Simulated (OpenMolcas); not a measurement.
# Ni²⁺ with 6 ligands (cyanide (C-bound)): CASSCF and CASPT2 levels and susceptibility

Which state of Ni²⁺ lies lowest among these ligands, how large is the field, and what χT follows?

Method: state-averaged CASSCF and CASPT2, spin-orbit coupling by RASSI with atomic mean-field integrals. Code: OpenMolcas 26.06.

**1. The system**

```
Species                           : Ni²⁺ (nickel, Z = 28, 26 electrons)
Basis                             : ANO-RCC-VTZP [6s5p3d2f1g], 227 functions with the ligands
Scalar Hamiltonian                : DKH2, point nucleus
Inactive shells                   : 1s 2s 2p 3s 3p of the metal, and all ligand shells
Active space                      : 8 electrons in 5 orbitals (3d)
Some configurations of this space : 3d⁸
Orbitals                          : optimised for each spin and parity, averaged over all roots
```

The outer shells:

3d8
```
3d [↑↓][↑↓][↑↓][↑ ][↑ ]
```

Ni²⁺ is taken with 6 ligands (cyanide (C-bound)) in octahedron coordination (Oh) at 2.02 Å. A charge of +0.667 e stands 2.8 Å behind each ligand. Ligand basis ANO-RCC-VDZP. The distances are assumed, not relaxed.

```xyz
13

Ni    0.0000    0.0000    0.0000
C     2.0200    0.0000    0.0000
N     3.1800    0.0000    0.0000
C     0.0000    2.0200    0.0000
N     0.0000    3.1800    0.0000
C    -2.0200    0.0000    0.0000
N    -3.1800    0.0000    0.0000
C     0.0000   -2.0200    0.0000
N     0.0000   -3.1800    0.0000
C     0.0000    0.0000    2.0200
N     0.0000    0.0000    3.1800
C     0.0000    0.0000   -2.0200
N     0.0000    0.0000   -3.1800
```

The work runs as a chain of OpenMolcas steps in one folder; each step below is one input file. Labels, J, g values, rates, χT and fits are worked out afterwards by a script from the matrices that RASSI stores. The input lists half of the charges; inversion (Group=XYZ) makes the rest.

**2. Basis and integrals**

Contents of a.inp:

```
&GATEWAY
Coord
13

Ni 0.0 0.0 0.0
C 2.020000 0.000000 0.000000
N 3.180000 0.000000 0.000000
C 0.000000 2.020000 0.000000
N 0.000000 3.180000 0.000000
C -2.020000 0.000000 0.000000
N -3.180000 0.000000 0.000000
C 0.000000 -2.020000 0.000000
N 0.000000 -3.180000 0.000000
C 0.000000 0.000000 2.020000
N 0.000000 0.000000 3.180000
C 0.000000 0.000000 -2.020000
N 0.000000 0.000000 -3.180000
Basis=Ni.ANO-RCC-VTZP,C.ANO-RCC-VDZP,N.ANO-RCC-VDZP
Group=XYZ
NoMove
AngMom=0.0 0.0 0.0
AMFI
RICD
XField
3 Angstrom 0
5.980000 0.000000 0.000000 0.666667
0.000000 5.980000 0.000000 0.666667
0.000000 0.000000 5.980000 0.666667
&SEWARD
```

Command:

```console
$ OMP_NUM_THREADS=1 MOLCAS_MEM=2457 MOLCAS_PROJECT=a pymolcas a.inp > a.log
```

The log of the run:

```text
Basis set label: NI.ANO-RCC...6S5P3D2F1G.

      Electronic valence basis set:
      ------------------
      Associated Effective Charge  28.000000 au
      Associated Actual Charge     28.000000 au
      Nuclear Model: Point charge

      Shell  nPrim  nBasis  Cartesian Spherical Contaminant
         s      21       6        X
         p      15       5        X
         d      10       3                 X
         f       6       2                 X
         g       4       1                 X
                  Relativistic Douglas-Kroll-Hess integrals:
                    - DKH order of Hamiltonian: 2
                    - DKH order of Properties : 0
                  Atomic mean-field integrals
```

**3. CASSCF: triplets of even parity, 10 roots**

Contents of a.inp:

```
&RASSCF
FileOrb=start.orb
Symmetry=1
Spin=3
nActEl=8 0 0
Inactive=24 27
Ras2=5 0
CIRoot=10 10 1
SDav=10
CIMx=300
Iter=150 100
PrWF=0.3
OrbListing=Nothing
MaxOrb=0
LevShft=1.0
>>> COPY $Project.JobIph JOB001
```

Command:

```console
$ OMP_NUM_THREADS=1 MOLCAS_MEM=2457 MOLCAS_PROJECT=a pymolcas a.inp > a.log
```

start.orb holds start orbitals that the driver prepared beforehand, or those of the step before.

The log of the run, cut to the lines that bear on the results:

```text
[...]
      Number of active orbitals                  5
[...]
      Spin quantum number                      1.0
[...]
      Active orbitals                            5   0
[...]
      Number of CSFs                            10
      Number of root(s) required                10
[...]
      Convergence after 14 iterations
[...]
      Natural orbitals and occupation numbers for root  1
      sym 1:   2.000000   1.000000   1.000000   2.000000   2.000000
      Natural orbitals and occupation numbers for root  2
      sym 1:   2.000000   1.224940   1.775060   1.224940   1.775060
      Natural orbitals and occupation numbers for root  3
      sym 1:   2.000000   1.225081   1.774919   1.774919   1.225081
::    RASSCF root number  1 Total energy:  -2074.39593522
::    RASSCF root number  2 Total energy:  -2074.32708872
::    RASSCF root number  3 Total energy:  -2074.32708872
[...]
::    RASSCF root number  7 Total energy:  -2074.28568363
::    RASSCF root number  8 Total energy:  -2074.21705657
::    RASSCF root number  9 Total energy:  -2074.21705657
::    RASSCF root number 10 Total energy:  -2074.21705657
```

**4. Reference wave functions, singlets of even parity, 15 roots**

Contents of a.inp:

```
&RASSCF
FileOrb=start.orb
Symmetry=1
Spin=1
nActEl=8 0 0
Inactive=24 27
Ras2=5 0
CIRoot=15 15 1
SDav=15
CIMx=300
Iter=150 100
PrWF=0.3
OrbListing=Nothing
MaxOrb=0
LevShft=1.0
>>> COPY $Project.JobIph JOB002
```

The log of the run, cut to the lines that bear on the results:

```text
[...]
      Number of active orbitals                  5
[...]
      Spin quantum number                      0.0
[...]
      Active orbitals                            5   0
[...]
      Number of CSFs                            15
      Number of root(s) required                15
[...]
      Convergence after 12 iterations
[...]
      Natural orbitals and occupation numbers for root  1
      sym 1:   1.999057   1.015387   1.015387   1.981363   1.988806
      Natural orbitals and occupation numbers for root  2
      sym 1:   1.980427   1.015387   1.015387   1.998121   1.990678
      Natural orbitals and occupation numbers for root  3
      sym 1:   1.920161   1.119758   1.119758   1.920161   1.920161
::    RASSCF root number  1 Total energy:  -2074.31375738
::    RASSCF root number  2 Total energy:  -2074.31375738
::    RASSCF root number  3 Total energy:  -2074.25721825
[...]
::    RASSCF root number 12 Total energy:  -2074.16351060
::    RASSCF root number 13 Total energy:  -2074.16351060
::    RASSCF root number 14 Total energy:  -2074.16351059
::    RASSCF root number 15 Total energy:  -2074.03071890
```

**5. RASSI: spin-orbit coupling between the states**

Contents of a.inp:

```
&RASSI
NrOfJobIphs=2 10 15
1 2 3 4 5 6 7 8 9 10
1 2 3 4 5 6 7 8 9 10 11 12 13 14 15
IphNames
JOB001
JOB002
EJob
SpinOrbit
DIPRint=1.0
SOCoupling=1000.0
Subsets=2
Property=9
'ANGMOM' 1 'ANGMOM' 2 'ANGMOM' 3 'MLTPL  1' 1 'MLTPL  1' 2 'MLTPL  1' 3
'AMFI' 1 'AMFI' 2 'AMFI' 3
SOProperty=3
'ANGMOM' 1 'ANGMOM' 2 'ANGMOM' 3
```

The log of the run, cut to the lines that bear on the results:

```text
SPIN-FREE ENERGIES:
  (Shifted by EMIN (a.u.) =      -2074.3959352180)
 SF State       Relative EMIN(au)   Rel lowest level(eV)    D:o, cm**(-1)
     1             0.0000000000        0.0000000000              0.0000
     2             0.0688464975        1.8734086363          15110.0597
     3             0.0688464975        1.8734086363          15110.0597
     4             0.0688464975        1.8734086363          15110.0597
    11             0.0821778360        2.2361728375          18035.9503
    12             0.0821778360        2.2361728375          18035.9503
     7             0.1102515869        3.0000985166          24197.4264
     5             0.1102515869        3.0000985166          24197.4264
     6             0.1102515869        3.0000985166          24197.4264
    13             0.1387169696        3.7746810398          30444.8558
[...]
Eigenvalues of complex Hamiltonian:
   -----------------------------------
  (Shifted by EMIN (a.u.) =      -2074.3959352180)
 SO State       Relative EMIN(au)   Rel lowest level(eV)    D:o, cm**(-1)
     1            -0.0003042156        0.0000000000              0.0000
     2            -0.0003042156        0.0000000000              0.0000
     3            -0.0003042156        0.0000000000              0.0000
     4             0.0669536277        1.8301791515          14761.3904
     5             0.0669536277        1.8301791515          14761.3904
     6             0.0679239134        1.8565819713          14974.3435
     7             0.0679239134        1.8565819713          14974.3435
     8             0.0679239134        1.8565819713          14974.3435
     9             0.0695375509        1.9004912861          15328.4960
    10             0.0695375509        1.9004912861          15328.4960
    11             0.0695375509        1.9004912862          15328.4960
[...]
```

These steps took 62 s in all on 1 thread of Arm Neoverse V2, shared host.

Spin-free states, with their symmetry labels:

| state | degeneracy | E (cm-1) |
| --- | --- | --- |
| 3A2 | 1 | 0 |
| 3T2 | 3 | 15110 |
| 1E | 2 | 18036 |
| 3T1 | 3 | 24197 |
| 1A1 | 1 | 30445 |
| 1T2 | 3 | 32391 |
| 1T1 | 3 | 38123 |
| 3T1 | 3 | 39259 |
| 1E | 2 | 50605 |
| 1T2 | 3 | 51011 |
| 1A1 | 1 | 80156 |

With spin-orbit coupling:

```csv
E (cm-1),Degeneracy,Label,2S+1
0.0,3,T2,3
14761,2,E,3
14974,3,T1,3
15328,3,T2,3
15491,1,A2,3
18142,2,E,1
23511,1,A1,3
23958,3,T1,3
24609,3,T2,3
24745,2,E,3
30588,1,A1,1
32340,3,T2,1
38175,3,T1,1
39188,2,E,3
39298,3,T2,3
39536,3,T1,3
39636,1,A1,3
50705,2,E,1
51109,3,T2,1
80276,1,A1,1
```

Powder χT (cm³ K/mol): 1.15 at 2 K, 1.15 at 5 K, 1.15 at 10 K, 1.15 at 20 K, 1.16 at 50 K, 1.16 at 100 K, 1.17 at 150 K, 1.17 at 200 K, 1.18 at 250 K, 1.18 at 300 K.

A ligand-field fit to the states below 45000 cm-1 gives 10Dq = 14955 cm-1, B = 1210 cm-1 and C = 4294 cm-1 (C/B = 3.55), with a deviation of 83 cm-1.

The orbitals of the open shell are 91 to 96 % metal; the Mulliken charge of the metal is +0.07 e.

**6. CASPT2: IPEA 0.25, imaginary shift 0.1 (closed shells correlated: 3s 3p of the metal, with ligand shells; the Frozen line counts the rest)**

Contents of a.inp:

```
>>> COPY JOB001 $Project.JobIph
&CASPT2
Multistate=10 1 2 3 4 5 6 7 8 9 10
NoMult
Frozen=8 9
IPEA=0.25
Imaginary=0.1
MaxIter=60
WThr=0.0 0.3 0.05
PrWF=0.5
NoMix
>>> COPY JOB002 $Project.JobIph
&CASPT2
Multistate=15 1 2 3 4 5 6 7 8 9 10 11 12 13 14 15
NoMult
Frozen=8 9
IPEA=0.25
Imaginary=0.1
MaxIter=60
WThr=0.0 0.3 0.05
PrWF=0.5
NoMix
```

Command:

```console
$ OMP_NUM_THREADS=1 MOLCAS_MEM=2457 MOLCAS_PROJECT=a pymolcas a.inp > a.log
```

The log of the run, cut to the lines that bear on the results:

```text
[...]
      Active orbitals                            5   0
[...]
      E2 (Variational):          -2.5648832275
      Total energy:           -2076.9608184455
[...]
::    CASPT2 Root  1     Total energy:  -2076.96081845
::    CASPT2 Root  2     Total energy:  -2076.87127314
[...]
::    CASPT2 Root 12     Total energy:  -2076.69835577
::    CASPT2 Root 13     Total energy:  -2076.69838192
::    CASPT2 Root 14     Total energy:  -2076.69838668
::    CASPT2 Root 15     Total energy:  -2076.61217899
```

Time for this run: 7.1 min (1 thread of Arm Neoverse V2, shared host).

SS-CASPT2: lowest energy less the reference's lowest, -2.5649 hartree; reference weights 0.550 to 0.561.

States without spin-orbit coupling:

| state | degeneracy | E (cm-1) |
| --- | --- | --- |
| 3A2 | 1 | 0 |
| 1E | 2 | 10386 |
| 3T2 | 3 | 20027 |
| 1A1 | 1 | 21787 |
| 3T1 | 3 | 29263 |
| 1T2 | 3 | 31556 |
| 1T1 | 3 | 37907 |
| 3T1 | 3 | 44034 |
| 1E | 2 | 57582 |
| 1T2 | 3 | 57600 |
| 1A1 | 1 | 76518 |

With spin-orbit coupling:

| E (cm-1) | Degeneracy | Label | 2S+1 |
| --- | --- | --- | --- |
| 0 | 3 | T2 | 3 |
| 10350 | 2 | E | 1 |
| 19870 | 2 | E | 3 |
| 19880 | 3 | T1 | 3 |
| 20220 | 3 | T2 | 3 |
| 20390 | 1 | A2 | 3 |
| 21760 | 1 | A1 | 1 |
| 28730 | 1 | A1 | 3 |
| 29000 | 3 | T1 | 3 |
| 29650 | 3 | T2 | 3 |
| 29730 | 2 | E | 3 |
| 31570 | 3 | T2 | 1 |
| 37980 | 3 | T1 | 1 |
| 43950 | 2 | E | 3 |
| 44000 | 3 | T2 | 3 |
| 44270 | 3 | T1 | 3 |
| 44380 | 1 | A1 | 3 |
| 57670 | 2 | E | 1 |
| 57680 | 3 | T2 | 1 |
| 76640 | 1 | A1 | 1 |

Powder χT (cm³ K/mol): 1.11 at 2 K, 1.12 at 5 K, 1.12 at 10 K, 1.12 at 20 K, 1.12 at 50 K, 1.12 at 100 K, 1.13 at 150 K, 1.13 at 200 K, 1.13 at 250 K, 1.14 at 300 K.

A ligand-field fit to the states below 45000 cm-1 gives 10Dq = 20287 cm-1, B = 964 cm-1 and C = 2537 cm-1 (C/B = 2.63), with a deviation of 992 cm-1.

**7. CASPT2: IPEA 0, imaginary shift 0.1 (closed shells correlated: 3s 3p of the metal, with ligand shells; the Frozen line counts the rest)**

Changes to a.inp since step 6:

```diff
@@ -5,3 +5,3 @@
 Frozen=8 9
-IPEA=0.25
+IPEA=0.0
 Imaginary=0.1
@@ -16,3 +16,3 @@
 Frozen=8 9
-IPEA=0.25
+IPEA=0.0
 Imaginary=0.1
```

The log of the run, cut to the lines that bear on the results:

```text
[...]
      Active orbitals                            5   0
[...]
      E2 (Variational):          -2.5753765141
      Total energy:           -2076.9713117321
[...]
::    CASPT2 Root  1     Total energy:  -2076.97131173
::    CASPT2 Root  2     Total energy:  -2076.88340309
[...]
::    CASPT2 Root 12     Total energy:  -2076.70620145
::    CASPT2 Root 13     Total energy:  -2076.70610860
::    CASPT2 Root 14     Total energy:  -2076.70612156
::    CASPT2 Root 15     Total energy:  -2076.62615485
```

Time for this run: 7.5 min (1 thread of Arm Neoverse V2, shared host).

SS-CASPT2: lowest energy less the reference's lowest, -2.5754 hartree; reference weights 0.542 to 0.559.

States without spin-orbit coupling:

| state | degeneracy | E (cm-1) |
| --- | --- | --- |
| 3A2 | 1 | 0 |
| 1E | 2 | 10280 |
| 3T2 | 3 | 19957 |
| 1A1 | 1 | 21087 |
| 3T1 | 3 | 28648 |
| 1T2 | 3 | 31092 |
| 1T1 | 3 | 38251 |
| 3T1 | 3 | 43844 |
| 1T2 | 3 | 58198 |
| 1E | 2 | 58240 |
| 1A1 | 1 | 75753 |

With spin-orbit coupling:

```tsv
E (cm-1)	Degeneracy	Label	2S+1
0	3	T2	3
10240	2	E	1
19800	2	E	3
19800	3	T1	3
20140	3	T2	3
20330	1	A2	3
21060	1	A1	1
28110	1	A1	3
28390	3	T1	3
29040	3	T2	3
29120	2	E	3
31110	3	T2	1
38320	3	T1	1
43760	2	E	3
43810	3	T2	3
44080	3	T1	3
44190	1	A1	3
58280	3	T2	1
58320	2	E	1
75880	1	A1	1
```

Powder χT (cm³ K/mol): 1.12 at 2 K, 1.12 at 5 K, 1.12 at 10 K, 1.12 at 20 K, 1.12 at 50 K, 1.12 at 100 K, 1.13 at 150 K, 1.13 at 200 K, 1.14 at 250 K, 1.14 at 300 K.

A ligand-field fit to the states below 45000 cm-1 gives 10Dq = 20312 cm-1, B = 960 cm-1 and C = 2583 cm-1 (C/B = 2.69), with a deviation of 1169 cm-1.

**8. The methods side by side**

A. CASSCF
B. SS-CASPT2, IPEA 0.25, imaginary shift 0.1 (closed shells correlated: 3s 3p of the metal, with ligand shells; the Frozen line counts the rest)
C. SS-CASPT2, IPEA 0, imaginary shift 0.1 (closed shells correlated: 3s 3p of the metal, with ligand shells; the Frozen line counts the rest)

| method | ground state | first state of that spin (cm-1) | first gap with spin-orbit (cm-1) | χT at 300 K |
| --- | --- | --- | --- | --- |
| A | 3A2 | 3T2 15110 | 14761.4 | 1.18 |
| B | 3A2 | 3T2 20030 | 10345.4 | 1.14 |
| C | 3A2 | 3T2 19960 | 10239.3 | 1.14 |

**9. Outcome**

```
                                            quantity                                                                                                                                          value
                                              method  SS-CASPT2, IPEA 0.25, imaginary shift 0.1 (closed shells correlated: 3s 3p of the metal, with ligand shells; the Frozen line counts the rest)
                              spin-free ground state                                                                                                                3A2, 1-fold in its orbital part
first state of the same spin within the active space                                                                                                                              3T2 at 20000 cm⁻¹
                                        lowest level                                                                                                                                      3-fold T2
                                          next level                                                                                                                                   10345.4 cm⁻¹
                                         χT at 300 K                                                                                                                                 1.14 cm³ K/mol
                           effective moment at 300 K                                                                                                                                        3.02 μB
```

Cost by method:

| method | time of its own steps | time with the reference |
| --- | --- | --- |
| A. CASSCF | 62 s | 62 s |
| B. SS-CASPT2, IPEA 0.25, imaginary shift 0.1, +3s 3p | 7.1 min | 8.1 min |
| C. SS-CASPT2, IPEA 0, imaginary shift 0.1, +3s 3p | 7.5 min | 8.5 min |

Times are of one thread on a shared host.

**Reading.** The spin-free ground state (3A2) is 1-fold and keeps the highest spin of the shell. χT at 300 K is 1.14, against 1.00 cm³ K/mol for the spin alone, so orbital moment adds to it. A ligand-field fit to the states below 45000 cm-1 gives 10Dq = 20287 cm-1, B = 964 cm-1 and C = 2537 cm-1 (C/B = 2.63), with a deviation of 992 cm-1. CASPT2 does not keep the components of a term degenerate, and the means are used. The bonds are covalent and no ligand orbital is active, so the numbers are rough. With one d shell, CASPT2 may overshoot the field of a late 3d ion.
